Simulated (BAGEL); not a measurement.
**B3LYP/6-31G(d) (density fitting with qzvpp-jkfit, spherical functions) run of GeH2BrCl (SMILES [Cl][GeH2][Br])**

Aim: the energy change on altering one bond length of GeH2BrCl at B3LYP/6-31G* (density fitting with qzvpp-jkfit, spherical functions), from 2 runs. 

The results are computed with BAGEL 1.2.2.

**1. The system as given**

GeH2BrCl has 5 atoms, charge 0, and is taken as a singlet. SMILES: `[Cl][GeH2][Br]`. Geometry: relaxed at PBE0-D4/def2-TZVP.

Bond lengths: Cl1–Ge2 2.141 Å, Ge2–Br3 2.293 Å, Ge2–H4 1.529 Å, Ge2–H5 1.529 Å. Angles: Cl1–Ge2–Br3 108.7°, Cl1–Ge2–H4 108.0°, Cl1–Ge2–H5 108.0°, Br3–Ge2–H4 108.3°, Br3–Ge2–H5 108.3°, H4–Ge2–H5 115.4°.

**2. A single-point energy at B3LYP/6-31G(d) (density fitting with qzvpp-jkfit, spherical functions)**

input.json reads:

```json
{ "bagel" : [

{
  "title" : "molecule",
  "basis" : "6-31gs.json",
  "df_basis" : "qzvpp-jkfit",
  "angstrom" : true,
  "geometry" : [
    { "atom" : "Cl", "xyz" : [   -1.724600,    0.413900,    1.007300 ] },
    { "atom" : "Ge", "xyz" : [    0.005200,    0.029700,   -0.194800 ] },
    { "atom" : "Br", "xyz" : [    1.631600,   -0.892800,    1.133200 ] },
    { "atom" : "H", "xyz" : [   -0.380900,   -0.993400,   -1.263200 ] },
    { "atom" : "H", "xyz" : [    0.518600,    1.369000,   -0.723800 ] }
  ]
},
{ "title" : "ks", "xc_func" : "b3lyp", "charge" : 0 },
{ "title" : "print", "file" : "orbitals.molden", "orbitals" : true }

]}
```

The basis set 6-31G* is read from a file made from the Basis Set Exchange's data (not shown).

The run is started by

```console
$ BAGEL_NUM_THREADS=1 BAGEL input.json > input.out
```

What it wrote:

```text
* using 1 threads per process

  ===============================================================
  ===============================================================

  *** Geometry ***

  { "atom" : "Cl", "xyz" : [     -3.259022,      0.782158,      1.903521 ] },
  { "atom" : "Ge", "xyz" : [      0.009827,      0.056125,     -0.368119 ] },
  { "atom" : "Br", "xyz" : [      3.083277,     -1.687147,      2.141438 ] },
  { "atom" : "H", "xyz" : [     -0.719797,     -1.877254,     -2.387102 ] },
  { "atom" : "H", "xyz" : [      0.980012,      2.587035,     -1.367784 ] },

  Number of auxiliary basis functions:      696

  Since a DF basis is specified, we compute 2- and 3-index integrals:
    o Being stored without compression. Storage requirement is 0.041 GB

  Number of basis functions:       86
  Number of electrons      :       86

    * METHOD: MOLECULE                             1.38

  *** Kohn-Sham DFT ***

    * Removing 8033 points whose weight is below 1.00e-10
    * Grid points: 66497

  === Nuclear Repulsion ===
   520.4430931462

       - DIIS with orbital gradients will be used.

  === KS iteration (b3lyp / 6-31gs.json) ===
      0      -4978.15504174          0.15415958           1.15
      1      -4600.59267948          0.48557378           1.00
      2      -4775.34088906          0.16662011           0.89
      3      -4653.86391432          0.13761068           0.97
      4      -4920.67155332          0.33117684           1.06
      5      -5025.75152196          0.21063274           1.07
      6      -5041.37090969          0.20507101           1.03
      7      -5052.21716492          0.19894046           1.04
      8      -4734.30481330          0.29394063           0.92
      9      -4649.79196242          0.18503204           0.92
     10      -5035.06519468          0.19990068           0.87
     11      -5043.73323975          0.19169594           1.05
     12      -5044.64897274          0.19247982           1.04
     13      -5051.60162567          0.19889495           1.06
     14      -4906.83001856          0.26723300           1.08
     15      -4654.43884178          0.16008402           0.99
     16      -4882.11926947          0.35694482           0.97
     17      -5005.90525811          0.25219632           0.95
     18      -5013.55038908          0.20742816           0.90
     19      -5015.31896855          0.20688400           0.94
     20      -4871.85679882          0.26467751           1.03
     21      -4648.92451548          0.19919779           0.86
     22      -5062.61319147          0.22763978           0.85
     23      -5051.68575029          0.18471705           0.91
     24      -5059.51342742          0.22051800           0.96
     25      -5075.41901140          0.19131451           1.07
     26      -4949.87448036          0.26176228           0.92
     27      -4726.83817933          0.19030594           0.90
     28      -5039.00913103          0.19012585           0.74
     29      -5041.76588352          0.18635202           0.94
     30      -5040.54236436          0.18992705           0.83
     31      -5046.55844760          0.19220087           0.82
     32      -5044.46306486          0.19384469           0.80
     33      -4729.65655829          0.16010185           0.97
     34      -5028.43686043          0.20160900           0.90
     35      -4868.19455303          0.23000232           0.68
     36      -5040.47410767          0.20155847           0.93
     37      -5040.71224035          0.20110663           0.90
     38      -5041.96610588          0.20092763           0.91
     39      -4651.73145286          0.18946444           0.91
     40      -5048.59456626          0.19476090           1.03
     41      -4877.31203238          0.24154083           1.08
     42      -5037.32154260          0.19861010           1.05
     43      -5036.07408772          0.19911513           1.04
     44      -5046.57586477          0.18889002           1.05
     45      -4652.50715883          0.18471904           0.93
     46      -5038.64020398          0.19909569           0.95
     47      -4892.97576793          0.25031897           0.99
     48      -5027.65655861          0.20205995           1.01
     49      -5031.62025023          0.20095669           0.88
     50      -5020.25791656          0.20149563           0.94
     51      -4654.10948317          0.17397085           0.95
     52      -5018.78007915          0.20035702           0.99
     53      -4858.82666182          0.17812144           1.00
     54      -5087.51180579          0.16591687           0.99
     55      -5105.82491739          0.10948080           1.02
     56      -5109.25748860          0.06542016           0.97
     57      -5102.65736988          0.08808197           0.99
     58      -5111.84307195          0.02032321           0.91
     59      -5112.07269390          0.00948949           0.90
     60      -5112.10317197          0.00253648           0.93
     61      -5112.10901009          0.00067329           0.88
     62      -5112.10922968          0.00028518           0.86
     63      -5112.10934720          0.00004106           0.90
     64      -5112.10934854          0.00001798           0.95
     65      -5112.10934867          0.00001086           0.99
     66      -5112.10934874          0.00000101           0.94
     67      -5112.10934874          0.00000104           0.97
     68      -5112.10934874          0.00000006           1.03
     69      -5112.10934874          0.00000006           1.01
     70      -5112.10934874          0.00000001           0.89
     71      -5112.10934874          0.00000000           0.85
    * SCF iteration converged.

    * Permanent dipole moment:
           (   -0.122558,    -0.134248,     0.792311) a.u.

    * METHOD: KS                                  69.50

    * METHOD: PRINT                                0.02

  ===============================================================
```

Run time: 72 s. Hardware: 1 thread of Intel Xeon at 2.50GHz (Skylake/Cascade Lake), shared host; peak memory 0.37 GiB.

**3. The distorted shape**

input.json reads:

```json
{ "bagel": [

{
  "title": "molecule",
  "basis": "6-31gs.json",
  "df_basis": "qzvpp-jkfit",
  "angstrom": true,
  "geometry": [
    { "atom": "Cl", "xyz": [      -2.537781,       0.875139,       0.343316 ] },
    { "atom": "Ge", "xyz": [      -0.807981,       0.490939,      -0.858784 ] },
    { "atom": "Br", "xyz": [       1.631600,      -0.892800,       1.133200 ] },
    { "atom": "H", "xyz": [      -1.194081,      -0.532161,      -1.927184 ] },
    { "atom": "H", "xyz": [      -0.294581,       1.830239,      -1.387784 ] }
  ]
},

{
  "title": "ks",
  "xc_func": "b3lyp"
},

{
  "title": "print",
  "file": "orbitals.molden",
  "orbitals": true
}

]}
```

The basis set 6-31G* is read from a file made from the Basis Set Exchange's data (not shown).

The run is started by

```console
$ BAGEL_NUM_THREADS=1 BAGEL input.json > input.out
```

What it wrote:

```text
* using 1 threads per process

  ===============================================================
  ===============================================================

  *** Geometry ***

  { "atom" : "Cl", "xyz" : [     -4.795711,      1.653773,      0.648773 ] },
  { "atom" : "Ge", "xyz" : [     -1.526863,      0.927740,     -1.622867 ] },
  { "atom" : "Br", "xyz" : [      3.083277,     -1.687147,      2.141438 ] },
  { "atom" : "H", "xyz" : [     -2.256486,     -1.005639,     -3.641850 ] },
  { "atom" : "H", "xyz" : [     -0.556677,      3.458650,     -2.622532 ] },

  Number of auxiliary basis functions:      696

  Since a DF basis is specified, we compute 2- and 3-index integrals:
    o Being stored without compression. Storage requirement is 0.041 GB

  Number of basis functions:       86
  Number of electrons      :       86

    * METHOD: MOLECULE                             1.39

  *** Kohn-Sham DFT ***

    * Removing 7104 points whose weight is below 1.00e-10
    * Grid points: 67426

  === Nuclear Repulsion ===
   412.4535877511

       - DIIS with orbital gradients will be used.

  === KS iteration (b3lyp / 6-31gs.json) ===
      0      -4975.51320961          0.14709275           0.90
      1      -4605.50122783          0.47100780           0.78
      2      -4763.01028445          0.14889087           0.75
      3      -4635.51695050          0.13869712           0.89
      4      -4937.11114329          0.23368794           0.86
      5      -5049.86895778          0.16730690           0.92
      6      -5054.23834378          0.17851035           1.01
      7      -5105.73355332          0.12188154           0.99
      8      -4969.85886403          0.21707693           0.89
      9      -4945.72578993          0.18852294           0.83
     10      -5110.65860316          0.04556590           0.77
     11      -5103.22895033          0.05380338           0.80
     12      -5111.66271349          0.02231375           0.70
     13      -5112.00003898          0.00420132           0.87
     14      -5111.89831113          0.00865178           0.98
     15      -5112.01695817          0.00227708           0.88
     16      -5112.02153002          0.00178079           0.94
     17      -5112.02562458          0.00039510           0.80
     18      -5112.02587064          0.00011846           0.81
     19      -5112.02589088          0.00002059           0.88
     20      -5112.02589128          0.00000496           0.88
     21      -5112.02589129          0.00000196           0.93
     22      -5112.02589130          0.00000082           0.97
     23      -5112.02589130          0.00000008           1.00
     24      -5112.02589130          0.00000004           1.12
     25      -5112.02589130          0.00000003           1.03
     26      -5112.02589130          0.00000001           0.92
    * SCF iteration converged.

    * Permanent dipole moment:
           (    1.147740,    -0.805770,     1.615041) a.u.

    * METHOD: KS                                  25.03

    * METHOD: PRINT                                0.02

  ===============================================================
```

It took 27 s on 1 thread of Intel Xeon at 2.50GHz (Skylake/Cascade Lake), shared host; peak memory 0.38 GiB.

**4. Outcome**

Level: B3LYP/6-31G* (density fitting with qzvpp-jkfit, spherical functions).

| quantity | value |
| --- | --- |
| first shape: total energy | -5112.10935 Eh |
| first shape: dipole moment | 2.07 D |
| first shape: HOMO energy | -8.26 eV |
| first shape: LUMO energy | -1.26 eV |
| first shape: HOMO–LUMO gap | 7.00 eV |
| distorted shape: total energy | -5112.02589 Eh |
| distorted shape: dipole moment | 5.44 D |
| distorted shape: HOMO energy | -7.04 eV |
| distorted shape: LUMO energy | -4.79 eV |
| distorted shape: HOMO–LUMO gap | 2.26 eV |
| energy change with the Ge2–Br3 bond stretched from 2.293 to 3.440 Å | 2.271 eV |

With the Ge2–Br3 bond stretched from 2.293 to 3.440 Å the energy rises by 2.27 eV (219 kJ/mol). The first shape isn't relaxed at this level, so the change isn't measured from a minimum. A restricted reference can't describe the breaking bond well at this length.
